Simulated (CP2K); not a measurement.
**SnS (SMILES [S][Sn]): HF-D4/TZVP-MOLOPT-PBE0-GTH (core potential, admm exchange OPTX, admm type typed, ngrids 5)**

Aim: a structure relaxation of SnS. 

The calculation is run with CP2K 2026.2.

1 further run of the same task is left out (set aside as unsound or not needed). Runs told in other sessions of the task aren't counted.

### Step 1. The molecule

SnS has 2 atoms, charge 0, and is taken as a singlet. As SMILES, `[S][Sn]`. The S1–Sn2 distance was set to 2.430 Å, away from the relaxed value. The run starts from this shape.

Bond lengths: S1–Sn2 2.430 Å.

### Step 2. A geometry optimisation at HF-D4/TZVP-MOLOPT-PBE0-GTH (core potential, admm exchange OPTX, admm type typed, ngrids 5)

Contents of job.inp:

```
&GLOBAL
  PROJECT_NAME job
  RUN_TYPE GEO_OPT
  PRINT_LEVEL LOW
&END GLOBAL

&FORCE_EVAL
  METHOD QS
  &DFT
    BASIS_SET_FILE_NAME BASIS_MOLOPT_UZH
    BASIS_SET_FILE_NAME BASIS_ADMM_UZH
    POTENTIAL_FILE_NAME POTENTIAL_UZH
    CHARGE 0
    MULTIPLICITY 1
    &QS
      METHOD GAPW
      EPS_DEFAULT 1.0E-10
    &END QS
    # plane-wave cutoff in Ry
    &MGRID
      CUTOFF 280
      REL_CUTOFF 40
      NGRIDS 5
    &END MGRID
    &POISSON
      PERIODIC NONE
      POISSON_SOLVER ANALYTIC
    &END POISSON
    # self-consistent field
    &SCF
      SCF_GUESS ATOMIC
      EPS_SCF 1.0E-06
      MAX_SCF 100
      ADDED_MOS 5
      &DIAGONALIZATION
        ALGORITHM STANDARD
      &END DIAGONALIZATION
      &MIXING
        METHOD DIRECT_P_MIXING
        ALPHA 0.4
      &END MIXING
    &END SCF
    &XC
      &XC_FUNCTIONAL NONE
      &END XC_FUNCTIONAL
      &HF
        FRACTION 1
        &SCREENING
          EPS_SCHWARZ 1.0E-09
          SCREEN_ON_INITIAL_P F
        &END SCREENING
        &INTERACTION_POTENTIAL
          POTENTIAL_TYPE COULOMB
        &END INTERACTION_POTENTIAL
        &MEMORY
          MAX_MEMORY 1050
        &END MEMORY
      &END HF
      &VDW_POTENTIAL
        POTENTIAL_TYPE PAIR_POTENTIAL
        &PAIR_POTENTIAL
          TYPE DFTD4
          REFERENCE_FUNCTIONAL HF
        &END PAIR_POTENTIAL
      &END VDW_POTENTIAL
    &END XC
    &AUXILIARY_DENSITY_MATRIX_METHOD
      METHOD BASIS_PROJECTION
      ADMM_PURIFICATION_METHOD NONE
      EXCH_CORRECTION_FUNC OPTX
    &END AUXILIARY_DENSITY_MATRIX_METHOD
    &PRINT
      &MOMENTS
        PERIODIC F
        REFERENCE COM
        MAX_MOMENT 1
      &END MOMENTS
      &MULLIKEN OFF
      &END MULLIKEN
      &HIRSHFELD OFF
      &END HIRSHFELD
    &END PRINT
  &END DFT
  # structure
  &SUBSYS
    # box in angstrom
    &CELL
      ABC [angstrom] 8.2 8.2 10.6
      PERIODIC NONE
    &END CELL
    &COORD
      S      0.000000     0.000000    -0.220874
      Sn     0.000000     0.000000     2.209026
    &END COORD
    &TOPOLOGY
      &CENTER_COORDINATES
      &END CENTER_COORDINATES
    &END TOPOLOGY
    &KIND S
      BASIS_SET ORB TZVP-MOLOPT-PBE0-GTH-q6
      BASIS_SET AUX_FIT admm-dzp-q6
      POTENTIAL GTH-PBE0-q6
    &END KIND
    &KIND Sn
      BASIS_SET ORB TZVP-MOLOPT-PBE0-GTH-q4
      BASIS_SET AUX_FIT admm-dzp-q4
      POTENTIAL GTH-PBE0-q4
    &END KIND
  &END SUBSYS
&END FORCE_EVAL

&MOTION
  &GEO_OPT
    OPTIMIZER BFGS
    MAX_ITER 100
    MAX_FORCE 2.0E-04
    RMS_FORCE 1.3E-04
  &END GEO_OPT
  &PRINT
    &TRAJECTORY
      &EACH
        GEO_OPT 1
      &END EACH
    &END TRAJECTORY
    &FORCES ON
      &EACH
        GEO_OPT 1
      &END EACH
    &END FORCES
    &RESTART OFF
    &END RESTART
    &RESTART_HISTORY OFF
    &END RESTART_HISTORY
  &END PRINT
&END MOTION
```

The run is started by

```bash
$ OMP_NUM_THREADS=1 cp2k.psmp -i job.inp > job.out 2>&1
```

Log:

```text
CP2K| version string:                                       CP2K version 2026.2
[...]
 GLOBAL| Method name                                                        CP2K
[...]
 GLOBAL| Run type                                                        GEO_OPT
[...]
                             - Atoms:                                          2
[...]
                             - Spherical basis functions:                     34
[...]
 Number of electrons:                                                         10
[...]
     1 P_Mix/Diag. 0.40E+00    1.0     0.70143079       -12.9358869355 -1.29E+01
[...]
  *** SCF run converged in    24 steps ***
[...]
 ENERGY| Total FORCE_EVAL ( QS ) energy [hartree]            -13.466024354220492
[...]
 OPT| Step number                                                              0
[...]
 OPT| Total energy [hartree]                                      -13.4660243542
[...]
 OPT| Step number                                                              4
[...]
 OPT| Total energy [hartree]                                      -13.4846550221
[...]
 OPT| Step number                                                              5
[...]
 OPT| Total energy [hartree]                                      -13.4846552686
[...]
 ***                    GEOMETRY OPTIMIZATION COMPLETED                      ***
[...]
    12 DIIS/Diag.  0.11E-06    0.7     0.00000022       -13.4846552686 -2.27E-13
  *** SCF run converged in    12 steps ***
[...]
  Overlap energy of the core charge distribution:               0.00000006150389
  Self energy of the core charge distribution:                -31.43034871723899
  Core Hamiltonian energy:                                      6.56205149194350
  Hartree energy:                                              14.19933907955582
  Exchange-correlation energy:                                 -0.00634069311762
  Hartree-Fock Exchange energy:                                -2.80356777491938
  Dispersion energy:                                           -0.00578871635854
[...]
  Dipole moment [Debye]
    X= -0.1720062E-07 Y= -0.7418460E-08 Z=  0.4317300E+01  Total=      4.3173000
 ENERGY| Total FORCE_EVAL ( QS ) energy [hartree]            -13.484655268631309
[...]
```

Wall time 85 s (1 thread of Arm Neoverse V1, shared host); peak memory 0.52 GiB.

The path in brief:

```tsv
step	energy from the first frame kept (eV)
0	0.0000
1	1.0583
2	-0.4664
3	-0.5029
4	-0.5070
5	-0.5070
```

After the run. Bond lengths: S1–Sn2 2.230 Å.

### Step 3. Summary of results

At HF-D4/TZVP-MOLOPT-PBE0-GTH (core potential, admm exchange OPTX, admm type typed, ngrids 5):

| quantity | value |
| --- | --- |
| total energy at the end | -13.48466 Eh |
| dipole moment | 4.32 D |
| bond length | 2.230 Å |
| dispersion energy | -15.20 kJ/mol |

At the final geometry: Bond lengths: S1–Sn2 2.230 Å. The optimisation took 5 steps and changed the energy by -0.507 eV.
